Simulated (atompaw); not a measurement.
# Al: generating and testing a PAW (atompaw) potential

Task: generate the file, and judge it by its logarithmic derivatives, its ghosts and its cutoff.

The numbers are computed with atompaw 4.2.0.5 (PBEsol, scalar-relativistic, spin-unpolarised reference atom).

### Step 1. The atom and the settings

The settings as typed:

| Item | Value |
| --- | --- |
| element | aluminium (Al, Z = 13) |
| type | PAW |
| frozen core | [Ne] |
| valence charge | 3 |
| reference configuration | 3s2 3p1 |
| partial waves | 3s (bound): rc 2.65 bohr; 3s channel at 3.15 Ry: rc 2.65 bohr; 3p (bound): rc 2.65 bohr; 3p channel at 0.95 Ry: rc 2.65 bohr; 3d channel at 0.15 Ry: rc 2.45 bohr; 3d channel at 2.6 Ry: rc 2.65 bohr |
| local potential | vpsmatchnc scheme with l = 3 at -0.5 Ry, radius 2.30 bohr |
| core correction | smooth core density matched at 1.55 bohr |
| augmentation charge | besselshape compensation charge, radius 2.05 bohr; PAW radius 2.65 bohr; waves and projectors: custom polynom vanderbiltortho |

The nodes and maxima of the atom's own shells, from an earlier all-electron run, set the scale for the radii.

All-electron outer shells of the reference configuration (PBEsol, scalar-relativistic, ld1.x):

| shell | level (eV) | outermost node (bohr) | outermost maximum (bohr) |
| --- | --- | --- | --- |
| 2s | -107.85 | 0.16 | 0.50 |
| 2p | -69.54 | – | 0.43 |
| 3s | -7.71 | 0.80 | 2.09 |
| 3p | -2.69 | 0.82 | 2.64 |

### Step 2. Generating the potential

Contents of Al.input:

```
Al 13
GGA-PBESOL scalarrelativistic loggrid 1500 logderivrange -3 5 201
3 3 0 0 0 0
3 1 1
0 0 0
c
c
v
c
v
2
2.65 2.05 2.30 1.55
y
3.15
n
y
0.95
n
y
0.15
y
2.6
n
custom polynom vanderbiltortho besselshape
3 -0.5 vpsmatchnc
2.65
2.65
2.65
2.65
2.45
2.65
PWSCFOUT
UPFDX 0.0125d0 UPFXMIN -7.d0 UPFZMESH 13.d0
END
```

Run with:

```console
atompaw < Al.input > Al.log
```

Output in the file Al (summary file):

```text
 Completed calculations for Al (AE)

 Exchange-correlation type: GGA, Perdew-Burke-Ernzerhof modified (PBEsol)

 Radial integration grid is logarithmic 
 r0 =   6.0512684E-04 h =   7.8666489E-03   n =      1500 rmax =   8.0000000E+01

 Scalar relativistic calculation

 AEatom converged in  31 iterations
   nz     =  13.00
   delta  =       3.939877014621E-17

 All Electron Orbital energies:         
  n  l      occupancy      energy
  1  0      2.0000000E+00 -1.1082375E+02
  2  0      2.0000000E+00 -7.9266217E+00
  3  0      2.0000000E+00 -5.6704575E-01
  2  1      6.0000000E+00 -5.1110552E+00
  3  1      1.0000000E+00 -1.9768052E-01

 Total energy
   Total                    :     -484.39227473549624

 ---
 Completed calculations for Al (SC)

 Exchange-correlation type: GGA, Perdew-Burke-Ernzerhof modified (PBEsol)

 Radial integration grid is logarithmic 
 r0 =   6.0512684E-04 h =   7.8666489E-03   n =      1500 rmax =   8.0000000E+01

 Scalar relativistic calculation

 SCatom converged in   1 iterations
   nz     =  13.00
   delta  =       3.860402125259E-19

 Valence Electron Orbital energies:         
  n  l      occupancy      energy
   3  0      2.0000000E+00 -5.6704575E-01
   3  1      1.0000000E+00 -1.9768052E-01

 Total energy
   Total                    :     -484.39227473549249
   Valence                  :      -38.21433271620010

 PAW parameters: 
       lmax =            2
         rc =    2.6526181539436871     
        irc =         1067
   rc_shape =    2.0621498754188852     
    rc_vloc =    2.3023095083796785     
    rc_core =    1.5534117456204628     
   Vloc: VPS match (norm-conservation) with l= 3;e=  -5.0000E-01
   Projector type: polynomial pseudization + Vanderbilt ortho.
   Bessel compensation charge shape zeroed at   2.0621E+00

 Number of basis functions     6
 No.   n  nodes  l      Energy         Cp coeff         Occ
  1    3    2    0   -0.5670458E+00  0.2989264E+02  0.2000000E+01
  2  999    3    0    0.3150000E+01  0.2085544E+01  0.0000000E+00
  3    3    1    1   -0.1976805E+00  0.4180492E+03  0.1000000E+01
  4  999    2    1    0.9500000E+00  0.6178982E+01  0.0000000E+00
  5  999    0    2    0.1500000E+00 -0.4730789E+02  0.0000000E+00
  6  999    1    2    0.2600000E+01 -0.4466071E+00  0.0000000E+00

 Eigenvalues of overlap operator (in the basis of projectors):
    1        4.82849910E-03
    2        1.05577792E-01
    3        1.84274652E-01
    4        1.51447769E+01
    5        3.02834813E+02
    6        1.18684643E+03

 Orbital leakage outside PAW augmentation regions
   orb  is_core?  %out_of_sphere
   1 0    T           0.00
   2 0    T           0.00
   3 0    F          39.87
   2 1    T           0.01
   3 1    F          65.66

 Summary of PAW energies
   Total valence energy     :    -38.21433516400874
   Smooth energy            :      2.92057651997103
   One center               :    -41.13491168397977
   Smooth kinetic           :      1.27121087411909
   Vloc energy              :     -0.17773616709659
   Smooth exch-corr         :     -2.32522674923786
   One-center xc            :    -33.52301175015972
```

Wall time 1.3 s (1 thread of AMD EPYC 9R45, shared host).

Partial waves on a coarse radial grid (AE all-electron, PS pseudo):

| r (bohr) | 3s AE | 3s PS | 3p AE | 3p PS |
| --- | --- | --- | --- | --- |
| 0.102 | 0.1161 | 0.0514 | -0.0754 | 0.0026 |
| 0.204 | -0.0875 | 0.1026 | -0.1660 | 0.0105 |
| 0.306 | -0.2415 | 0.1533 | -0.2102 | 0.0234 |
| 0.408 | -0.2950 | 0.2032 | -0.2097 | 0.0411 |
| 0.510 | -0.2693 | 0.2522 | -0.1778 | 0.0631 |
| 0.612 | -0.1942 | 0.2999 | -0.1270 | 0.0890 |
| 0.713 | -0.0945 | 0.3456 | -0.0668 | 0.1180 |
| 0.815 | 0.0155 | 0.3899 | -0.0020 | 0.1499 |
| 0.917 | 0.1248 | 0.4321 | 0.0631 | 0.1839 |
| 1.019 | 0.2271 | 0.4718 | 0.1259 | 0.2192 |
| 1.121 | 0.3193 | 0.5089 | 0.1850 | 0.2552 |
| 1.223 | 0.3998 | 0.5428 | 0.2398 | 0.2911 |
| 1.325 | 0.4684 | 0.5734 | 0.2899 | 0.3264 |
| 1.427 | 0.5257 | 0.6004 | 0.3352 | 0.3604 |
| 1.529 | 0.5722 | 0.6235 | 0.3758 | 0.3926 |
| 1.631 | 0.6090 | 0.6426 | 0.4119 | 0.4225 |
| 1.733 | 0.6366 | 0.6575 | 0.4434 | 0.4498 |
| 1.835 | 0.6559 | 0.6681 | 0.4706 | 0.4741 |
| 1.937 | 0.6678 | 0.6744 | 0.4935 | 0.4953 |
| 2.038 | 0.6732 | 0.6764 | 0.5123 | 0.5131 |
| 2.140 | 0.6730 | 0.6744 | 0.5276 | 0.5280 |
| 2.242 | 0.6681 | 0.6685 | 0.5396 | 0.5397 |
| 2.344 | 0.6590 | 0.6592 | 0.5484 | 0.5484 |
| 2.446 | 0.6466 | 0.6466 | 0.5543 | 0.5543 |
| 2.548 | 0.6314 | 0.6314 | 0.5577 | 0.5577 |
| 2.650 | 0.6140 | 0.6140 | 0.5588 | 0.5588 |

### Step 3. Logarithmic derivatives

Taken from the files of the generation run. The phase is arctan(r·u′/u) with u = r·R, unwrapped, with energies in Ry. A pole is an energy at which the radial function vanishes at the test radius. The pseudo phase is shifted by a multiple of π to meet the all-electron one at the reference energy. Levels narrower than the energy grid can be missing from the poles. The last column is the largest difference on the grid between −1 and +1 Ry.

| channel | radius (bohr) | reference (Ry) | poles AE | poles PS | window around the reference with phases within 0.05 rad (Ry) | largest difference near zero (rad) |
| --- | --- | --- | --- | --- | --- | --- |
| s | 2.65 | -0.57 | 0.63 | 0.63 | the whole range | 0.000 |
| p | 2.65 | -0.20 | 1.41 | 1.41 | below 3.7 | 0.000 |
| d | 2.65 | 0.15 | 2.21 | 2.21 | below 3.8 | 0.002 |

Phases (rad) along the scan:

| E (Ry) | d AE | d PS | s AE | s PS |
| --- | --- | --- | --- | --- |
| -3.00 | 1.358 | 1.358 | 1.305 | 1.305 |
| -2.52 | 1.340 | 1.340 | 1.265 | 1.265 |
| -2.04 | 1.317 | 1.316 | 1.200 | 1.200 |
| -1.56 | 1.285 | 1.284 | 1.071 | 1.071 |
| -1.08 | 1.238 | 1.238 | 0.705 | 0.705 |
| -0.60 | 1.161 | 1.161 | -0.573 | -0.573 |
| -0.12 | 1.009 | 1.009 | -1.300 | -1.300 |
| 0.36 | 0.589 | 0.589 | -1.507 | -1.507 |
| 0.84 | -0.585 | -0.588 | -1.609 | -1.609 |
| 1.32 | -1.252 | -1.253 | -1.683 | -1.684 |
| 1.80 | -1.471 | -1.472 | -1.757 | -1.757 |
| 2.28 | -1.586 | -1.586 | -1.852 | -1.852 |
| 2.76 | -1.674 | -1.674 | -2.016 | -2.016 |
| 3.24 | -1.771 | -1.774 | -2.425 | -2.425 |
| 3.72 | -1.928 | -1.953 | -3.492 | -3.492 |
| 4.20 | -2.359 | -2.643 | -4.188 | -4.189 |
| 4.68 | -3.683 | -4.177 | -4.423 | -4.423 |

### Step 4. Plane-wave convergence, by spherical Bessel functions

A separate test, outside the generator: the pseudo-atom's Hamiltonian at the reference potential is diagonalised in spherical Bessel functions j_l(qr) that vanish at 20 bohr, with q² up to the cutoff.

All-electron valence levels (Ry): 3s -0.5670, 3p -0.1977. The lowest levels of each channel (Ry) by cutoff; the last column sums, over occupied levels, occupation times the distance from the level at 400 Ry. A positive value at high cutoff is not a bound level.

| cutoff (Ry) | s #1 | p #1 | d #1 | f #1 | Σ f·Δε (mRy) |
| --- | --- | --- | --- | --- | --- |
| 6 | -0.5667 | -0.1976 | 0.0482 | 0.1031 | 0.8 |
| 8 | -0.5670 | -0.1977 | 0.0479 | 0.1031 | 0.1 |
| 10 | -0.5670 | -0.1977 | 0.0479 | 0.1031 | 0.0 |
| 400 | -0.5671 | -0.1977 | 0.0479 | 0.1031 | 0.0 |

The sum stays within 10 mRy from 6 Ry or less and within 1 mRy from 6 Ry or less. The sum leaves out empty levels, which can need more. Ghost test: no level below the all-electron spectrum of its channel (s, p, d, f tested).

### Step 5. Summary of results

| quantity | value |
| --- | --- |
| cutoffs for 10 and 1 mRy, occupied levels | 6 Ry or less and 6 Ry or less |
| bound ghosts | none found |
| largest phase difference near zero energy, channels read | 0.002 rad |
| lowest eigenvalue of the overlap (Bessel basis) | 0.009 (s) |
| share of valence orbitals outside the PAW sphere | 3s 40 %, 3p 66 % |
| UPF file | written |

The overlap operator is nearly singular (0.009). By its cutoff, 6 Ry or less for the looser tolerance, it is soft on the atom. It is free of bound ghosts as far as tested. Near zero energy the phases of the channels with partial waves agree within 0.002 rad. These are tests on the free atom; a crystal test is still owed.
